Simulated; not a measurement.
# K3Cd: one candidate structure, part 2 of 3

Aim: relax K3Cd from this start, AlF3 type (R-3c, No. 167), and see where it ends.

DFT PBE, scalar-relativistic, plane waves, PAW. Earlier steps stand in the parts before.

### 3 The relaxation

Contents of input.yaml:

```yaml
crystal:
  lattice:
    - [4.2311222634, 2.4428395776, 7.1204872427]
    - [-4.2311222634, 2.4428395776, 7.1204872427]
    - [0.0, -4.8856791555, 7.1204872427]
  atoms:
    - { symbol: K, position: [0.1775, 0.3225, 0.75] }
    - { symbol: K, position: [0.75, 0.1775, 0.3225] }
    - { symbol: K, position: [0.3225, 0.75, 0.1775] }
    - { symbol: K, position: [0.8225, 0.6775, 0.25] }
    - { symbol: K, position: [0.25, 0.8225, 0.6775] }
    - { symbol: K, position: [0.6775, 0.25, 0.8225] }
    - { symbol: Cd, position: [0.5, 0.5, 0.5] }
    - { symbol: Cd, position: [0.0, 0.0, 0.0] }
basis:
  ecutwfc: 420
kpoints:
  mp_grid: { grid: [6, 6, 6] }
hamiltonian:
  xc: pbe
scf:
  occupations: { method: gaussian, width: 0.1 }
output:
  forces: true
  stress: true
  eigenvalues: true
relax:
  adjacent_minimum: "off"
  f_tol: 0.01
  max_steps: 80
  cell: { stress_tol: 0.05 }
```

The run is started by

```
> dft run input.yaml --threads 1 --pin off --max-ram 2560MiB --backend cpu --events-out ev --progress --plain --runs-dir out
```

Standard output:

```text
Warning: RAYON_NUM_THREADS=1 ignored (pool sized by the plan → 1); use --threads N
Engine: dft, aarch64-unknown-linux-gnu
Pseudopotentials: kind: paw
Pseudopotential: K, paw, valence charge 9, recommended cutoff 420 eV (normal), K.paw
Pseudopotential: Cd, paw, valence charge 20, recommended cutoff 420 eV (normal), Cd.paw
Functional definition: PBE
  parameter kappa = 0.804
  parameter beta = 0.06672455060314922
  exchange = pbe_x(kappa = kappa, mu = beta*pi^2/3)
  correlation = pbe_c(beta = beta)
Crystal: 8 atoms, lattice volume = 441.582 Å³
Basis set: ecut = 420 eV, 8645 PW (Γ), exchange–correlation on 120×120×120 points (8 copies of the dense FFT grid, shifted against one another)
Bands: 57, of which v1, the nominal top of the filled ones, is band 47 counted from 1 (46 counted from 0)
Symmetry: 12 space group operations
Space group: R-3c (ITA 167), of the structure as read, at distance tolerance 7.6e-5 Å
k-points: 32 of 216
Non-local potential: K, projectors of the file, l = 0: 3, l = 1: 2, l = 2: 2
Non-local potential: Cd, projectors of the file, l = 0: 3, l = 1: 2, l = 2: 2, l = 3: 1
PAW form: soft (Blöchl's): semilocal exchange-correlation on the pseudo side does not see the compensation charge
PAW one-centre angular grid: K, 110 points (default); XC on 64 Gauss nodes
PAW one-centre angular grid: Cd, 590 points (default); XC on 64 Gauss nodes
Initial density: superposition of atomic densities (neutral atoms: chi_scale 0, normalization atom), corrected by the library's trained network
Initial wavefunctions: pseudopotential atomic-orbital guess
Functional: x = pbe(κ = 0.804, μ = 0.2195149727645171), c = pbe(β = 0.06672455060314922)
SCF iter   1: F=—  HF=-25733.278344 eV  |F-HF|=—  |Δ(HF+E_count)|=         —  Δρ=1.17e-3  dr2=1.30e-2  ethr=1.77e-3  ⟨swp⟩=10.9  Hψ=8214  notcnv=0
preconditioner: auto → LDOS  [metal: Δε(μ)=0.031 eV  Ē_g=12.878 eV  σ=0.100 eV  W_gap=0.17  n_scr=64 (ndim 8)  ℏωp=14.4 eV  f_vac=0.161  D(μ)=5.37/eV (n_scr^D=20)  β→1.0]
SCF iter   2: F=—  HF=-25733.285752 eV  |F-HF|=—  |Δ(HF+E_count)|=   7.41e-3  Δρ=5.78e-4  dr2=1.87e-3  ethr=1.39e-5  ⟨swp⟩=3.2  Hψ=3746  notcnv=0
SCF iter   3: F=—  HF=-25733.285859 eV  |F-HF|=—  |Δ(HF+E_count)|=   1.07e-4  Δρ=4.31e-4  dr2=6.15e-4  ethr=1.99e-6  ⟨swp⟩=2.0  Hψ=3234  notcnv=0
SCF iter   4: F=—  HF=-25733.285768 eV  |F-HF|=—  |Δ(HF+E_count)|=   9.03e-5  Δρ=1.81e-4  dr2=1.46e-4  ethr=6.54e-7  ⟨swp⟩=2.0  Hψ=3227  notcnv=0
SCF iter   5: F=—  HF=-25733.285747 eV  |F-HF|=—  |Δ(HF+E_count)|=   2.18e-5  Δρ=7.47e-5  dr2=2.47e-5  ethr=1.55e-7  ⟨swp⟩=3.0  Hψ=3370  notcnv=0
SCF iter   6: F=—  HF=-25733.286077 eV  |F-HF|=—  |Δ(HF+E_count)|=   3.30e-4  Δρ=2.45e-5  dr2=2.97e-6  ethr=2.63e-8  ⟨swp⟩=2.1  Hψ=2350  notcnv=0
SCF iter   7: F=—  HF=-25733.286077 eV  |F-HF|=—  |Δ(HF+E_count)|=   1.94e-7  Δρ=7.63e-6  dr2=2.43e-7  ethr=3.16e-9  ⟨swp⟩=2.2  Hψ=2597  notcnv=0
SCF iter   8: F=-25733.286077 eV  HF=-25733.286077 eV  |F-HF|=5.08e-9  |Δ(HF+E_count)|=   7.39e-9  Δρ=8.76e-7  dr2=5.84e-9  ethr=1.06e-10  ⟨swp⟩=10.4  Hψ=8018  notcnv=0
SCF 1 converged in 8 iterations: F = -25733.286077 eV  dr2 = 5.84e-9
relax step   1: F+E_penalty+E_count = -25733.28607681 eV  Δ(F+E_penalty+E_count) = +0.000e0 eV  max|allowed force component| = 3.629e-1 eV/Å  Δτ_max = 0.0000 Å  P = +3.041 GPa  Ω = 441.582 Å³  (8 SCF iters, dr2 threshold 1.00e-7 eV, accepted)
Crystal: 8 atoms, lattice volume = 487.955 Å³
Basis set: ecut = 420 eV, 9517 PW (Γ), exchange–correlation on 120×120×120 points (8 copies of the dense FFT grid, shifted against one another)
Initial density: handed on by an earlier stage of this run
Initial wavefunctions: those handed on with the density
iter 1 solved again at ethr=1.01e-4 eV; its pass at ethr=3.10e-3 eV (dr2=9.49e-2 eV) is discarded
SCF iter   1: F=—  HF=-25734.343454 eV  |F-HF|=—  |Δ(HF+E_count)|=         —  Δρ=4.16e-3  dr2=1.05e-1  ethr=1.01e-4  ⟨swp⟩=1.4  Hψ=8736  notcnv=0
preconditioner: auto → LDOS  [metal: Δε(μ)=0.016 eV  Ē_g=8.186 eV  σ=0.100 eV  W_gap=0.09  n_scr=64 (ndim 8)  ℏωp=9.2 eV  f_vac=0.149  D(μ)=5.95/eV (n_scr^D=26)  β→1.0]
SCF iter   2: F=—  HF=-25734.350072 eV  |F-HF|=—  |Δ(HF+E_count)|=   6.62e-3  Δρ=5.24e-3  dr2=1.12e-1  ethr=1.01e-4  ⟨swp⟩=2.0  Hψ=3648  notcnv=0
SCF iter   3: F=—  HF=-25734.309360 eV  |F-HF|=—  |Δ(HF+E_count)|=   4.07e-2  Δρ=5.20e-4  dr2=1.51e-3  ethr=1.01e-4  ⟨swp⟩=2.0  Hψ=3269  notcnv=0
SCF iter   4: F=—  HF=-25734.309465 eV  |F-HF|=—  |Δ(HF+E_count)|=   1.05e-4  Δρ=2.78e-4  dr2=5.93e-4  ethr=1.60e-6  ⟨swp⟩=2.0  Hψ=3271  notcnv=0
SCF iter   5: F=—  HF=-25734.309804 eV  |F-HF|=—  |Δ(HF+E_count)|=   3.38e-4  Δρ=9.85e-5  dr2=1.08e-4  ethr=6.31e-7  ⟨swp⟩=2.6  Hψ=2686  notcnv=0
SCF iter   6: F=—  HF=-25734.309818 eV  |F-HF|=—  |Δ(HF+E_count)|=   1.42e-5  Δρ=1.74e-5  dr2=3.86e-6  ethr=1.15e-7  ⟨swp⟩=2.0  Hψ=2313  notcnv=0
SCF iter   7: F=-25734.309818 eV  HF=-25734.309818 eV  |F-HF|=8.74e-9  |Δ(HF+E_count)|=   3.88e-7  Δρ=4.86e-6  dr2=1.28e-7  ethr=8.51e-10  ⟨swp⟩=8.2  Hψ=7871  notcnv=0
SCF 2 converged in 7 iterations: F = -25734.309818 eV  dr2 = 1.28e-7
relax step   2: F+E_penalty+E_count = -25734.30981817 eV  Δ(F+E_penalty+E_count) = -1.024e0 eV  max|allowed force component| = 2.865e-1 eV/Å  Δτ_max = 0.1942 Å  P = +1.473 GPa  Ω = 487.955 Å³  energy of the carried Pulay correction = -1.817e-3 eV  (7 SCF iters, dr2 threshold 8.00e-7 eV, accepted)
Crystal: 8 atoms, lattice volume = 519.539 Å³
Basis set: ecut = 420 eV, 10141 PW (Γ), exchange–correlation on 120×120×120 points (8 copies of the dense FFT grid, shifted against one another)
iter 1 solved again at ethr=8.91e-5 eV; its pass at ethr=3.10e-3 eV (dr2=8.38e-2 eV) is discarded
SCF iter   1: F=—  HF=-25734.841067 eV  |F-HF|=—  |Δ(HF+E_count)|=         —  Δρ=3.57e-3  dr2=8.86e-2  ethr=8.91e-5  ⟨swp⟩=1.8  Hψ=8671  notcnv=0
preconditioner: auto → LDOS  [metal: Δε(μ)=0.011 eV  Ē_g=8.002 eV  σ=0.100 eV  W_gap=0.06  n_scr=64 (ndim 8)  ℏωp=8.9 eV  f_vac=0.121  D(μ)=6.45/eV (n_scr^D=26)  β→1.0]
SCF iter   2: F=—  HF=-25734.841225 eV  |F-HF|=—  |Δ(HF+E_count)|=   1.58e-4  Δρ=4.14e-3  dr2=7.70e-2  ethr=8.91e-5  ⟨swp⟩=2.0  Hψ=3555  notcnv=0
SCF iter   3: F=—  HF=-25734.812419 eV  |F-HF|=—  |Δ(HF+E_count)|=   2.88e-2  Δρ=5.02e-4  dr2=1.63e-3  ethr=8.19e-5  ⟨swp⟩=2.0  Hψ=2879  notcnv=0
SCF iter   4: F=—  HF=-25734.812436 eV  |F-HF|=—  |Δ(HF+E_count)|=   1.63e-5  Δρ=2.97e-4  dr2=7.16e-4  ethr=1.73e-6  ⟨swp⟩=2.1  Hψ=3332  notcnv=0
SCF iter   5: F=—  HF=-25734.812667 eV  |F-HF|=—  |Δ(HF+E_count)|=   2.32e-4  Δρ=5.94e-5  dr2=7.46e-5  ethr=7.61e-7  ⟨swp⟩=2.0  Hψ=2311  notcnv=0
SCF iter   6: F=—  HF=-25734.812673 eV  |F-HF|=—  |Δ(HF+E_count)|=   6.04e-6  Δρ=1.38e-5  dr2=1.54e-6  ethr=7.93e-8  ⟨swp⟩=2.0  Hψ=1996  notcnv=0
SCF iter   7: F=-25734.812674 eV  HF=-25734.812674 eV  |F-HF|=3.93e-8  |Δ(HF+E_count)|=   7.22e-7  Δρ=4.83e-6  dr2=1.21e-7  ethr=8.51e-10  ⟨swp⟩=7.6  Hψ=7506  notcnv=0
SCF 3 converged in 7 iterations: F = -25734.812674 eV  dr2 = 1.21e-7
relax step   3: F+E_penalty+E_count = -25734.81267410 eV  Δ(F+E_penalty+E_count) = -5.029e-1 eV  max|allowed force component| = 2.119e-1 eV/Å  Δτ_max = 0.1909 Å  P = +0.636 GPa  Ω = 519.539 Å³  energy of the carried Pulay correction = -2.955e-3 eV  (7 SCF iters, dr2 threshold 8.00e-7 eV, accepted)
[... 12 lines left out ...]
relax step   4: F+E_penalty+E_count = -25735.07560951 eV  Δ(F+E_penalty+E_count) = -2.629e-1 eV  max|allowed force component| = 1.427e-1 eV/Å  Δτ_max = 0.1958 Å  P = +0.156 GPa  Ω = 536.162 Å³  energy of the carried Pulay correction = -3.525e-3 eV  (7 SCF iters, dr2 threshold 8.00e-7 eV, accepted)
[... 13 lines left out ...]
relax step   5: F+E_penalty+E_count = -25735.21700274 eV  Δ(F+E_penalty+E_count) = -1.414e-1 eV  max|allowed force component| = 7.628e-2 eV/Å  Δτ_max = 0.1958 Å  P = -0.090 GPa  Ω = 536.758 Å³  energy of the carried Pulay correction = -3.545e-3 eV  (8 SCF iters, dr2 threshold 8.00e-7 eV, accepted)
[... 13 lines left out ...]
relax step   6: F+E_penalty+E_count = -25735.27992606 eV  Δ(F+E_penalty+E_count) = -6.292e-2 eV  max|allowed force component| = 5.405e-3 eV/Å  Δτ_max = 0.1960 Å  P = -0.162 GPa  Ω = 523.226 Å³  energy of the carried Pulay correction = -3.083e-3 eV  (8 SCF iters, dr2 threshold 3.64e-7 eV, accepted)
[... 11 lines left out ...]
relax step   7: F+E_penalty+E_count = -25735.28727491 eV  Δ(F+E_penalty+E_count) = -7.349e-3 eV  max|allowed force component| = 1.403e-2 eV/Å  Δτ_max = 0.0246 Å  P = -0.104 GPa  Ω = 514.208 Å³  energy of the carried Pulay correction = -2.768e-3 eV  (6 SCF iters, dr2 threshold 9.25e-8 eV, accepted)
[... 13 lines left out ...]
relax step   8: F+E_penalty+E_count = -25735.29529217 eV  Δ(F+E_penalty+E_count) = -8.017e-3 eV  max|allowed force component| = 3.690e-3 eV/Å  Δτ_max = 0.0143 Å  P = -0.010 GPa  Ω = 505.422 Å³  energy of the carried Pulay correction = -2.456e-3 eV  (8 SCF iters, dr2 threshold 4.13e-8 eV, accepted)
[... 14 lines left out ...]
relax step   9: F+E_penalty+E_count = -25735.29570913 eV  Δ(F+E_penalty+E_count) = -4.170e-4 eV  max|allowed force component| = 9.962e-4 eV/Å  Δτ_max = 0.0082 Å  P = +0.009 GPa  Ω = 504.026 Å³  energy of the carried Pulay correction = -2.406e-3 eV  (9 SCF iters, accepted)
Basis set: ecut = 420 eV, 9855 PW (Γ), exchange–correlation on 128×128×128 points (8 copies of the dense FFT grid, shifted against one another)
Initial wavefunctions: pseudopotential atomic-orbital guess (no wavefunctions were taken with the density)
iter 1 solved again at ethr=8.18e-6 eV; its pass at ethr=3.10e-3 eV (dr2=7.69e-3 eV) is discarded
SCF iter   1: F=—  HF=-25735.298552 eV  |F-HF|=—  |Δ(HF+E_count)|=         —  Δρ=7.86e-5  dr2=4.02e-6  ethr=8.18e-6  ⟨swp⟩=3.2  Hψ=11532  notcnv=0
eigensolver tolerance schedule: the retry pair's looser diagonalisation over-reported the residual by 1913.51 of it (diagonalisation noise at an unbounded share of the residual, at the tolerance the schedule requests for it); recorded, not acted on — ethr = c·dr2/N_el stays at c = 1.0e-1
preconditioner: auto → Kerker (q_TF=auto, 2.062 Å⁻¹)  [metal: Δε(μ)=0.014 eV  Ē_g=7.851 eV  σ=0.100 eV  W_gap=0.08  n_scr=70 (ndim 8)  ℏωp=9.1 eV  f_vac=0.000  D(μ)=6.29/eV (n_scr^D=26)]
SCF iter   2: F=—  HF=-25735.298917 eV  |F-HF|=—  |Δ(HF+E_count)|=   3.65e-4  Δρ=4.04e-5  dr2=1.06e-6  ethr=4.27e-9  ⟨swp⟩=2.4  Hψ=3480  notcnv=0
SCF iter   3: F=—  HF=-25735.298925 eV  |F-HF|=—  |Δ(HF+E_count)|=   8.05e-6  Δρ=2.57e-6  dr2=1.27e-8  ethr=1.13e-9  ⟨swp⟩=2.0  Hψ=2692  notcnv=0
SCF iter   4: F=—  HF=-25735.298925 eV  |F-HF|=—  |Δ(HF+E_count)|=   1.51e-8  Δρ=4.71e-7  dr2=2.41e-9  ethr=1.35e-11  ⟨swp⟩=2.2  Hψ=3306  notcnv=0
SCF iter   5: F=—  HF=-25735.298925 eV  |F-HF|=—  |Δ(HF+E_count)|=  5.42e-10  Δρ=1.59e-7  dr2=5.63e-10  ethr=2.56e-12  ⟨swp⟩=2.0  Hψ=1985  notcnv=0
SCF iter   6: F=-25735.298925 eV  HF=-25735.298925 eV  |F-HF|=0.00e0  |Δ(HF+E_count)|=  4.37e-11  Δρ=7.40e-8  dr2=6.50e-11  ethr=1.00e-12  ⟨swp⟩=6.3  Hψ=7896  notcnv=0
SCF 10 converged in 6 iterations: F = -25735.298925 eV  dr2 = 6.50e-11
relax step  10: F+E_penalty+E_count = -25735.29892501 eV  Δ(F+E_penalty+E_count) = -3.216e-3 eV  max|allowed force component| = 9.778e-4 eV/Å  Δτ_max = 0.0000 Å  P = +0.018 GPa  Ω = 504.026 Å³  stress off target by 3.49e-2 GPa  SCF on the basis re-selected at this cell (its energy is not comparable with the rows above)  (6 SCF iters)
basis re-selected at this cell: Δ(F+E_penalty+E_count) = -3.216e-3 eV, ΔP = +0.008 GPa vs the last step (what re-selecting the basis moved, of the pressure what is left beyond the Pulay correction that the steps carried, after the strain that the cell walked since its last selection, with what the two solves' SCF thresholds leave and, on support functions, any second-order correction that the steps lacked; it is no measure of the basis error at this ecutwfc). The dense FFT grid was sized anew with the basis: this SCF ran on 64×64×64 points, the steps before it on 60×60×60, so part of this shift can come from that change (see relax.cell in the input reference). This SCF's stress stands 3.49e-2 GPa from its target on what of the cell is left free (relax.cell.stress_tol is 5.00e-2 GPa) and its largest allowed force component is 9.78e-4 eV/Å (relax.f_tol is 1.00e-2 eV/Å): within both
SCF converged after 6 iterations
Free energy (F): -25735.298925 eV
Harris-Foulkes:  -25735.298925 eV  (|F-HF|=0.00e0)
Internal energy: -25735.267495 eV  (E = F + TS)
E sigma→0 (E₀):  -25735.283210 eV
Entropy (-TS):   -0.031430 eV (-3.929 meV/atom)
Fermi energy:    2.522566 eV
--- Per-component energies (eV) ---
  E_band       = -2074.825854
  E_kinetic    = 2525.514391
  E_local      = -15061.398243  (includes V_loc(G=0)·N_el)
  E_nonlocal   = 139.999877
  E_hartree    = 6497.038082
  E_xc         = -1156.385509
  E_vxc        = -1421.680343  (∫ρ·V_xc dr)
  E_paw        = -12855.446274  (= ΣΔE_a)
  E_vpaw       = -1251.337428  (= ΣTr[D̂ρ^β])
  E_aug_tail   = 0.000007  (compensation charges beyond the density's cutoff)
  E_ewald      = -5824.589826
  E_smearing   = -0.031430  (= −TS)
  E_closure    = 0.000000  (closes the sum)
  Σ components = -25735.298925   (vs F -25735.298925, Δ=0.00e0)
--- Forces (eV/Å), atoms counted from 1 ---
  atom   1  K     -0.00097778    -0.00000000     0.00000000
  atom   2  K      0.00048889    -0.00084678    -0.00000000
  atom   3  K      0.00048889     0.00084678     0.00000000
  atom   4  K      0.00097778     0.00000000    -0.00000000
  atom   5  K     -0.00048889     0.00084678     0.00000000
  atom   6  K     -0.00048889    -0.00084678    -0.00000000
  atom   7  Cd     0.00000000     0.00000000    -0.00000000
  atom   8  Cd     0.00000000    -0.00000000    -0.00000000
  max |Σ_I F_I| component: 1.28e-17 eV/Å
--- Stress (GPa, compression-positive) ---
        0.008939       0.000000      -0.000000
        0.000000       0.008939      -0.000000
       -0.000000      -0.000000       0.034888
  P = ⅓ Tr σ = 0.0176 GPa (0.176 kbar)
--- Band table (eV; the first three rows and the last of 32) ---
  k-point 0: bands = ["-100.5061", "-100.5061", "-61.5551", "-61.5551", "-61.5551", "-61.5551", "-61.5545", "-61.5545", "-29.3670", "-29.3647", "-29.3644", "-29.3644", "-29.3640", "-29.3640", "-12.8844", "-12.8798", "-12.8766", "-12.8766", "-12.8740", "-12.8655", "-12.8655", "-12.8524", "-12.8486", "-12.8486", "-12.8479", "-12.8479", "-12.8471", "-12.8363", "-12.8363", "-12.8334", "-12.8334", "-12.8309", "-6.3768", "-6.3768", "-6.3661", "-6.3661", "-6.3494", "-6.3494", "-6.3481", "-6.3481", "-6.3469", "-6.3464", "-1.3064", "-0.6606", "2.2324", "2.2899", "2.6757", "2.6757", "3.1769", "3.1769", "3.3596", "3.3634", "3.4756", "3.6758", "3.6758", "4.5128", "4.5128"]
  k-point 1: bands = ["-100.5061", "-100.5061", "-61.5551", "-61.5551", "-61.5551", "-61.5551", "-61.5545", "-61.5545", "-29.3668", "-29.3648", "-29.3644", "-29.3644", "-29.3641", "-29.3640", "-12.8830", "-12.8822", "-12.8776", "-12.8760", "-12.8722", "-12.8659", "-12.8613", "-12.8512", "-12.8501", "-12.8489", "-12.8483", "-12.8476", "-12.8461", "-12.8379", "-12.8373", "-12.8351", "-12.8335", "-12.8314", "-6.3761", "-6.3761", "-6.3668", "-6.3668", "-6.3494", "-6.3494", "-6.3482", "-6.3482", "-6.3469", "-6.3464", "-1.2576", "-0.6966", "2.0682", "2.3388", "2.4532", "2.6378", "3.0476", "3.1712", "3.2895", "3.4980", "3.5096", "3.8511", "4.2052", "4.6224", "4.7116"]
  k-point 2: bands = ["-100.5061", "-100.5061", "-61.5551", "-61.5551", "-61.5551", "-61.5551", "-61.5545", "-61.5545", "-29.3664", "-29.3652", "-29.3644", "-29.3643", "-29.3642", "-29.3641", "-12.8835", "-12.8808", "-12.8790", "-12.8756", "-12.8675", "-12.8622", "-12.8563", "-12.8551", "-12.8528", "-12.8500", "-12.8469", "-12.8458", "-12.8450", "-12.8449", "-12.8384", "-12.8358", "-12.8337", "-12.8324", "-6.3741", "-6.3740", "-6.3687", "-6.3687", "-6.3492", "-6.3492", "-6.3486", "-6.3486", "-6.3468", "-6.3465", "-1.1268", "-0.8006", "1.8789", "2.0811", "2.4625", "2.5925", "2.8221", "2.8999", "3.4409", "3.8455", "4.0122", "4.2092", "4.5607", "4.8132", "4.9621"]
  k-point 31: bands = ["-100.5061", "-100.5061", "-61.5551", "-61.5551", "-61.5551", "-61.5551", "-61.5545", "-61.5545", "-29.3658", "-29.3658", "-29.3642", "-29.3642", "-29.3642", "-29.3642", "-12.8785", "-12.8785", "-12.8674", "-12.8674", "-12.8674", "-12.8674", "-12.8618", "-12.8618", "-12.8508", "-12.8508", "-12.8508", "-12.8508", "-12.8441", "-12.8441", "-12.8361", "-12.8361", "-12.8361", "-12.8361", "-6.3713", "-6.3713", "-6.3713", "-6.3713", "-6.3489", "-6.3489", "-6.3489", "-6.3489", "-6.3467", "-6.3467", "-0.9873", "-0.9873", "1.9432", "1.9432", "2.7604", "2.7604", "2.7604", "2.7604", "3.8518", "3.8518", "4.4195", "4.4195", "4.4195", "4.4195", "4.5794"]
--- Relaxed structure (9 steps of the walk, 9 accepted, 1 SCFs on fresh bases) ---
  F+E_penalty+E_count = -25735.29892501 eV   max|allowed force component| = 9.778e-4 eV/Å   (the final SCF, on the basis selected at the relaxed cell)
  cell:  # Å, volume = 504.0259 Å³
    - [4.296828607497884, 2.4807751531452493, 7.880725634865051]
    - [-4.296828607497884, 2.4807751531452493, 7.880725634865051]
    - [5.201155880238518e-34, -4.961550306456513, 7.880725634812791]
  atoms:
    - { symbol: K, position: [0.062295057435397094, 0.43770494256460285, 0.75] }
    - { symbol: K, position: [0.75, 0.062295057435397205, 0.43770494256460296] }
    - { symbol: K, position: [0.43770494256460285, 0.7499999999999999, 0.06229505743539715] }
    - { symbol: K, position: [0.9377049425646028, 0.5622950574353971, 0.24999999999999994] }
    - { symbol: K, position: [0.2499999999999999, 0.9377049425646027, 0.5622950574353971] }
    - { symbol: K, position: [0.5622950574353971, 0.2500000000000001, 0.9377049425646029] }
    - { symbol: Cd, position: [0.49999999999999994, 0.49999999999999994, 0.5] }
    - { symbol: Cd, position: [-8.96078479571699e-19, 3.3389553299674453e-19, 5.621829465750266e-19] }
```

It took 8.2 min on 1 thread of Arm Neoverse V1, shared host; peak memory 1 GiB.

The steps of the relaxation:

| step | E - E(step 1) (eV/cell) | largest force component (eV/Å) | pressure (GPa) | volume (Å³) |
| --- | --- | --- | --- | --- |
| 1 | 0.0000 | 0.3629 | 3.04 | 441.58 |
| 2 | -1.0237 | 0.2865 | 1.47 | 487.95 |
| 3 | -1.5266 | 0.2119 | 0.64 | 519.54 |
| 4 | -1.7895 | 0.1427 | 0.16 | 536.16 |
| 5 | -1.9309 | 0.0763 | -0.09 | 536.76 |
| 6 | -1.9938 | 0.0054 | -0.16 | 523.23 |
| 7 | -2.0012 | 0.0140 | -0.10 | 514.21 |
| 8 | -2.0092 | 0.0037 | -0.01 | 505.42 |
| 9 | -2.0096 | 0.0010 | 0.01 | 504.03 |
| 10 | -2.0128 | 0.0010 | 0.02 | 504.03 |

Step 1 is the start. Step 10 repeats the geometry before it on a plane-wave basis chosen anew for that cell, so its energy need not be comparable with the rows above.

Lengths and angles in the start's conventional setting:

|  | before | after | change |
| --- | --- | --- | --- |
| a (Å) | 8.462 | 8.594 | +1.6 % |
| b (Å) | 8.462 | 8.594 | +1.6 % |
| c (Å) | 21.361 | 23.642 | +10.7 % |
| volume (Å³/atom) | 55.20 | 63.00 | +14.1 % |
| shortest distance (Å) | 3.084 | 3.555 | +15.3 % |
| space group (0.01 Å) | R-3c | R-3c | same |

The run keeps the 12 symmetry operations of the start, so it could not have lowered the symmetry.

[end of part 2 of 3]
